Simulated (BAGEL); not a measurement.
# SiCNClF2 (SMILES N#C[Si](F)(F)Cl): HF/STO-3G (density fitting with qzvpp-jkfit)

What is the energy change on altering one bond length of SiCNClF2 at HF/STO-3G (density fitting with qzvpp-jkfit)? 

The calculation is run with BAGEL 1.2.2.

3 further runs of the same task are left out: 1 that didn't finish, 2 set aside as unsound or not needed.

## 1. The structure to begin with

SiCNClF2 has 6 atoms, charge 0, and is taken as a singlet. SMILES: `N#C[Si](F)(F)Cl`. The coordinates come from a PBE0-D4/def2-TZVP relaxation.

Bond lengths: N1–C2 1.150 Å, C2–Si3 1.827 Å, Si3–F4 1.567 Å, Si3–F5 1.567 Å, Si3–Cl6 1.998 Å. Angles: N1–C2–Si3 179.1°, C2–Si3–F4 108.2°, C2–Si3–F5 108.2°, C2–Si3–Cl6 110.3°, F4–Si3–F5 108.8°, F4–Si3–Cl6 110.6°, F5–Si3–Cl6 110.6°.

## 2. The energy at HF/STO-3G (density fitting with qzvpp-jkfit)

Contents of input.json:

```json
{ "bagel" : [

{
  "title" : "molecule",
  "basis" : "sto-3g",
  "df_basis" : "qzvpp-jkfit",
  "angstrom" : true,
  "geometry" : [
    { "atom" : "N", "xyz" : [    1.925400,   -1.092200,    1.077400 ] },
    { "atom" : "C", "xyz" : [    1.030100,   -0.609300,    0.540000 ] },
    { "atom" : "Si", "xyz" : [   -0.394400,    0.176700,   -0.290300 ] },
    { "atom" : "F", "xyz" : [   -1.487900,   -0.920300,   -0.527700 ] },
    { "atom" : "F", "xyz" : [    0.087600,    0.719200,   -1.679000 ] },
    { "atom" : "Cl", "xyz" : [   -1.118900,    1.661900,    0.833400 ] }
  ]
},
{ "title" : "hf" },
{ "title" : "print", "file" : "orbitals.molden", "orbitals" : true }

]}
```

Launch:

```sh
$ BAGEL_NUM_THREADS=1 BAGEL input.json > input.out
```

The log of the run:

```text
* using 1 threads per process

  ===============================================================
  ===============================================================

  *** Geometry ***

  { "atom" : "N", "xyz" : [      3.638479,     -2.063959,      2.035991 ] },
  { "atom" : "C", "xyz" : [      1.946607,     -1.151410,      1.020452 ] },
  { "atom" : "Si", "xyz" : [     -0.745308,      0.333915,     -0.548587 ] },
  { "atom" : "F", "xyz" : [     -2.811724,     -1.739115,     -0.997208 ] },
  { "atom" : "F", "xyz" : [      0.165540,      1.359091,     -3.172850 ] },
  { "atom" : "Cl", "xyz" : [     -2.114415,      3.140536,      1.574898 ] },

  Number of auxiliary basis functions:      562

  Since a DF basis is specified, we compute 2- and 3-index integrals:
    o Being stored without compression. Storage requirement is 0.006 GB

  Number of basis functions:       38
  Number of electrons      :       62

    * METHOD: MOLECULE                             0.37

  *** RHF ***

  === Nuclear Repulsion ===
   351.9777628165

      * DIIS with orbital gradients will be used.

  === RHF iteration (sto-3g) ===
      0      -1027.27402611          0.02382956           0.06
      1      -1027.38932943          0.01940234           0.05
      2      -1027.49911327          0.00219801           0.05
      3      -1027.50124604          0.00046760           0.05
      4      -1027.50151136          0.00007397           0.06
      5      -1027.50151734          0.00000958           0.06
      6      -1027.50151743          0.00000143           0.06
      7      -1027.50151743          0.00000062           0.06
      8      -1027.50151743          0.00000038           0.06
      9      -1027.50151743          0.00000024           0.06
     10      -1027.50151743          0.00000005           0.06
     11      -1027.50151743          0.00000001           0.06
     12      -1027.50151743          0.00000000           0.05
    * SCF iteration converged.

    * Permanent dipole moment:
           (    0.385467,     0.077315,     0.638139) a.u.

    * METHOD: HF                                   0.89

    * METHOD: PRINT                                0.00

  ===============================================================
```

It took 1.5 s on 1 thread of Intel Xeon 6975P-C (Granite Rapids), shared host; peak memory 0.09 GiB.

## 3. The distorted shape, same level

Contents of hf.json:

```json
{ "bagel" : [

{
  "title" : "molecule",
  "basis" : "sto-3g",
  "df_basis" : "qzvpp-jkfit",
  "angstrom" : true,
  "geometry" : [
    { "atom" : "N", "xyz" : [    1.539796,   -1.526205,    2.188372 ] },
    { "atom" : "C", "xyz" : [    0.644496,   -1.043305,    1.650972 ] },
    { "atom" : "Si", "xyz" : [   -0.780004,   -0.257305,    0.820672 ] },
    { "atom" : "F", "xyz" : [   -1.873504,   -1.354305,    0.583272 ] },
    { "atom" : "F", "xyz" : [    0.087600,    0.719200,   -1.679000 ] },
    { "atom" : "Cl", "xyz" : [   -1.504504,    1.227895,    1.944372 ] }
  ]
},
{
  "title" : "hf"
},
{
  "title" : "print",
  "file" : "orbitals.molden",
  "orbitals" : true
}

]}
```

Launch:

```sh
$ BAGEL_NUM_THREADS=1 BAGEL hf.json > hf.out
```

The log of the run:

```text
* using 1 threads per process

  ===============================================================
  ===============================================================

  *** Geometry ***

  { "atom" : "N", "xyz" : [      2.909793,     -2.884109,      4.135424 ] },
  { "atom" : "C", "xyz" : [      1.217921,     -1.971561,      3.119885 ] },
  { "atom" : "Si", "xyz" : [     -1.473994,     -0.486236,      1.550845 ] },
  { "atom" : "F", "xyz" : [     -3.540409,     -2.559266,      1.102224 ] },
  { "atom" : "F", "xyz" : [      0.165540,      1.359091,     -3.172850 ] },
  { "atom" : "Cl", "xyz" : [     -2.843101,      2.320385,      3.674331 ] },

  Number of auxiliary basis functions:      562

  Since a DF basis is specified, we compute 2- and 3-index integrals:
    o Being stored without compression. Storage requirement is 0.006 GB

  Number of basis functions:       38
  Number of electrons      :       62

    * METHOD: MOLECULE                             0.27

  *** RHF ***

  === Nuclear Repulsion ===
   316.1713802766

      * DIIS with orbital gradients will be used.

  === RHF iteration (sto-3g) ===
      0      -1026.74147543          0.02589762           0.06
      1      -1026.46593504          0.03621235           0.05
      2      -1027.19648874          0.00414700           0.05
      3      -1027.20268920          0.00319785           0.05
      4      -1027.21019498          0.00054106           0.06
      5      -1027.21051789          0.00024815           0.05
      6      -1027.21058247          0.00017172           0.05
      7      -1027.21063756          0.00012252           0.06
      8      -1027.21072113          0.00007152           0.06
      9      -1027.21075940          0.00002785           0.05
     10      -1027.21076060          0.00001240           0.06
     11      -1027.21076075          0.00000667           0.06
     12      -1027.21076078          0.00000306           0.06
     13      -1027.21076079          0.00000076           0.05
     14      -1027.21076079          0.00000041           0.05
     15      -1027.21076079          0.00000027           0.05
     16      -1027.21076079          0.00000020           0.05
     17      -1027.21076079          0.00000010           0.04
     18      -1027.21076079          0.00000006           0.03
     19      -1027.21076079          0.00000003           0.03
     20      -1027.21076079          0.00000001           0.04
    * SCF iteration converged.

    * Permanent dipole moment:
           (    0.485722,     0.141607,     0.457850) a.u.

    * METHOD: HF                                   1.19

    * METHOD: PRINT                                0.00

  ===============================================================
```

It took 1.7 s on 1 thread of Intel Xeon 6975P-C (Granite Rapids), shared host; peak memory 0.091 GiB.

## 4. What came out

At HF/STO-3G (density fitting with qzvpp-jkfit):

| quantity | value |
| --- | --- |
| first shape: total energy | -1027.50152 Eh |
| first shape: dipole moment | 1.91 D |
| first shape: HOMO energy | -11.72 eV |
| first shape: LUMO energy | 7.44 eV |
| first shape: HOMO–LUMO gap | 19.16 eV |
| distorted shape: total energy | -1027.21076 Eh |
| distorted shape: dipole moment | 1.73 D |
| distorted shape: HOMO energy | -7.01 eV |
| distorted shape: LUMO energy | 1.12 eV |
| distorted shape: HOMO–LUMO gap | 8.12 eV |
| energy change with the Si3–F5 bond stretched from 1.567 to 2.820 Å | 7.912 eV |

What this shows: One bond (distorted shape) is far stretched, which a spin-restricted single reference describes badly; a broken-symmetry solution may lie lower. With the Si3–F5 bond stretched from 1.567 to 2.820 Å the energy rises by 7.91 eV (763 kJ/mol). The first shape isn't relaxed at this level, so the change isn't measured from a minimum. A restricted reference can't describe the breaking bond well at this length. The minimal basis adds a large error of its own.
